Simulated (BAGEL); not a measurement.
# C2H3ClNSi (SMILES N#C[SiH]CCl): UHF/3-21G (density fitting with qzvpp-jkfit)

What is the vertical ionisation energy of C2H3ClNSi at UHF/3-21G (density fitting with qzvpp-jkfit)? 

The results are computed with BAGEL 1.2.2.

30 further runs of the same task are left out: 30 set aside as unsound or not needed.

### Step 1. The system as given

The species is C2H3ClNSi (8 atoms), meant as a doublet with charge 0. SMILES: `N#C[SiH]CCl`. The coordinates come from a GFN2-xTB relaxation. This is one conformer, not always the lowest.

Bond lengths: N1–C2 1.154 Å, C2–Si3 1.832 Å, Si3–C4 1.904 Å, C4–Cl5 1.795 Å, Si3–H6 1.449 Å, C4–H7 1.088 Å, C4–H8 1.090 Å. Angles: N1–C2–Si3 173.8°, C2–Si3–C4 111.8°, Si3–C4–Cl5 107.9°, C2–Si3–H6 116.3°, C4–Si3–H6 115.9°, Si3–C4–H7 113.8°, Si3–C4–H8 112.5°, Cl5–C4–H7 107.2°, Cl5–C4–H8 106.7°, H7–C4–H8 108.5°.

### Step 2. The energy at UHF/3-21G (density fitting with qzvpp-jkfit)

calc.json

```json
{ "bagel" : [

{
  "title" : "molecule",
  "basis" : "3-21g",
  "df_basis" : "qzvpp-jkfit",
  "angstrom" : true,
  "geometry" : [
    { "atom" : "N", "xyz" : [       1.922990,      -1.692910,       1.779690 ] },
    { "atom" : "C", "xyz" : [       1.292430,      -0.849120,       1.309470 ] },
    { "atom" : "Si", "xyz" : [       0.463450,       0.572620,       0.504110 ] },
    { "atom" : "C", "xyz" : [      -0.639330,       0.020170,      -0.946490 ] },
    { "atom" : "Cl", "xyz" : [      -1.366650,       1.489440,      -1.676580 ] },
    { "atom" : "H", "xyz" : [      -0.106860,       1.568220,       1.389650 ] },
    { "atom" : "H", "xyz" : [      -0.098880,      -0.497430,      -1.735830 ] },
    { "atom" : "H", "xyz" : [      -1.467140,      -0.610980,      -0.624020 ] }
  ]
},

{ "title" : "uhf", "nopen" : 1 },

{ "title" : "print", "file" : "orbitals.molden", "orbitals" : true }

]}
```

Launch:

```sh
$ BAGEL_NUM_THREADS=1 BAGEL calc.json > calc.out
```

Output:

```text
* using 1 threads per process

  ===============================================================
  ===============================================================

  *** Geometry ***

  { "atom" : "N", "xyz" : [      3.633924,     -3.199136,      3.363127 ] },
  { "atom" : "C", "xyz" : [      2.442339,     -1.604604,      2.474540 ] },
  { "atom" : "Si", "xyz" : [      0.875794,      1.082095,      0.952630 ] },
  { "atom" : "C", "xyz" : [     -1.208159,      0.038116,     -1.788607 ] },
  { "atom" : "Cl", "xyz" : [     -2.582594,      2.814634,     -3.168277 ] },
  { "atom" : "H", "xyz" : [     -0.201936,      2.963506,      2.626058 ] },
  { "atom" : "H", "xyz" : [     -0.186856,     -0.940006,     -3.280243 ] },
  { "atom" : "H", "xyz" : [     -2.772493,     -1.154585,     -1.179227 ] },

  Number of auxiliary basis functions:      537

  Since a DF basis is specified, we compute 2- and 3-index integrals:
    o Being stored without compression. Storage requirement is 0.015 GB

  Number of basis functions:       59
  Number of electrons      :       53

    * METHOD: MOLECULE                             0.22

  *** Open-shell HF ***

  === Nuclear Repulsion ===
   225.2110681707

      * DIIS with orbital gradients will be used.

  === UHF iteration (3-21g) ===
      0       -875.66904887          0.04200968           0.14
      1       -875.75067479          0.04050659           0.13
      2       -875.76355464          0.04061404           0.13
      3       -875.85812723          0.00161631           0.13
      4       -875.85921694          0.00072843           0.13
      5       -875.85949631          0.00024655           0.14
      6       -875.85965619          0.00011460           0.13
      7       -875.85977776          0.00009362           0.13
      8       -875.85993048          0.00008141           0.13
      9       -875.86013321          0.00007156           0.13
[... 33 lines of this table left out ...]
     43       -875.86081178          0.00000002           0.13
     44       -875.86081178          0.00000001           0.13
     45       -875.86081178          0.00000001           0.13
     46       -875.86081178          0.00000001           0.14
    * SCF iteration converged.

    * S^2 (UHF) is 0.8589

    * Permanent dipole moment:
           (    0.348259,    -0.180034,     0.184024) a.u.

    * METHOD: UHF                                  6.35

    * METHOD: PRINT                                0.01

  ===============================================================
```

Run time: 6.9 s. Hardware: 1 thread of Arm Neoverse V2, shared host; peak memory 0.1 GiB.

### Step 3. The singlet cation

hf.json

```json
{ "bagel": [

{
  "title": "molecule",
  "basis": "3-21g",
  "df_basis": "qzvpp-jkfit",
  "angstrom": true,
  "geometry": [
    { "atom": "N", "xyz": [    1.922990,   -1.692910,    1.779690 ] },
    { "atom": "C", "xyz": [    1.292430,   -0.849120,    1.309470 ] },
    { "atom": "Si", "xyz": [    0.463450,    0.572620,    0.504110 ] },
    { "atom": "C", "xyz": [   -0.639330,    0.020170,   -0.946490 ] },
    { "atom": "Cl", "xyz": [   -1.366650,    1.489440,   -1.676580 ] },
    { "atom": "H", "xyz": [   -0.106860,    1.568220,    1.389650 ] },
    { "atom": "H", "xyz": [   -0.098880,   -0.497430,   -1.735830 ] },
    { "atom": "H", "xyz": [   -1.467140,   -0.610980,   -0.624020 ] }
  ]
},
{
  "title": "hf",
  "charge": 1
},
{
  "title": "print",
  "file": "orbitals.molden",
  "orbitals": true
}

]}
```

Launch:

```sh
$ BAGEL_NUM_THREADS=1 BAGEL hf.json > hf.out
```

Output:

```text
* using 1 threads per process

  ===============================================================
  ===============================================================

  *** Geometry ***

  { "atom" : "N", "xyz" : [      3.633924,     -3.199136,      3.363127 ] },
  { "atom" : "C", "xyz" : [      2.442339,     -1.604604,      2.474540 ] },
  { "atom" : "Si", "xyz" : [      0.875794,      1.082095,      0.952630 ] },
  { "atom" : "C", "xyz" : [     -1.208159,      0.038116,     -1.788607 ] },
  { "atom" : "Cl", "xyz" : [     -2.582594,      2.814634,     -3.168277 ] },
  { "atom" : "H", "xyz" : [     -0.201936,      2.963506,      2.626058 ] },
  { "atom" : "H", "xyz" : [     -0.186856,     -0.940006,     -3.280243 ] },
  { "atom" : "H", "xyz" : [     -2.772493,     -1.154585,     -1.179227 ] },

  Number of auxiliary basis functions:      537

  Since a DF basis is specified, we compute 2- and 3-index integrals:
    o Being stored without compression. Storage requirement is 0.015 GB

  Number of basis functions:       59
  Number of electrons      :       53

    * METHOD: MOLECULE                             0.22

  *** RHF ***

  === Nuclear Repulsion ===
   225.2110681707

      * DIIS with orbital gradients will be used.

  === RHF iteration (3-21g) ===
      0       -875.32758539          0.02414999           0.06
      1       -875.41026930          0.02313433           0.07
      2       -875.54086208          0.00220705           0.07
      3       -875.54368745          0.00074764           0.07
      4       -875.54401203          0.00025216           0.06
      5       -875.54406388          0.00011021           0.06
      6       -875.54407416          0.00005856           0.07
      7       -875.54407856          0.00002936           0.06
      8       -875.54407978          0.00001393           0.06
      9       -875.54407991          0.00000748           0.06
     10       -875.54407995          0.00000243           0.06
     11       -875.54407996          0.00000109           0.06
     12       -875.54407996          0.00000049           0.06
     13       -875.54407996          0.00000015           0.06
     14       -875.54407996          0.00000006           0.06
     15       -875.54407996          0.00000003           0.06
     16       -875.54407996          0.00000002           0.06
     17       -875.54407996          0.00000001           0.06
    * SCF iteration converged.

    * Permanent dipole moment:
           (   -0.796600,    -0.470958,    -0.699476) a.u.

    * METHOD: HF                                   1.31

    * METHOD: PRINT                                0.01

  ===============================================================
```

Wall time 1.7 s (1 thread of Arm Neoverse V2, shared host); peak memory 0.1 GiB.

### Step 4. Outcome

At UHF/3-21G (density fitting with qzvpp-jkfit):

| quantity | value |
| --- | --- |
| doublet C2H3ClNSi: total energy | -875.86081 Eh |
| doublet C2H3ClNSi: dipole moment | 1.10 D |
| doublet C2H3ClNSi: ⟨S²⟩ | 0.859 |
| singlet cation: total energy | -875.54408 Eh |
| singlet cation: HOMO energy | -16.95 eV |
| singlet cation: LUMO energy | -7.69 eV |
| singlet cation: HOMO–LUMO gap | 9.26 eV |
| vertical ionisation energy (to the singlet cation) | 8.619 eV |

Removing an electron at fixed nuclei costs 8.62 eV (832 kJ/mol). Only the singlet of the ionised species was computed; a triplet could lie lower. ⟨S²⟩ (doublet C2H3ClNSi) is 0.86 where a pure doublet has 0.75: the reference is spin-contaminated.
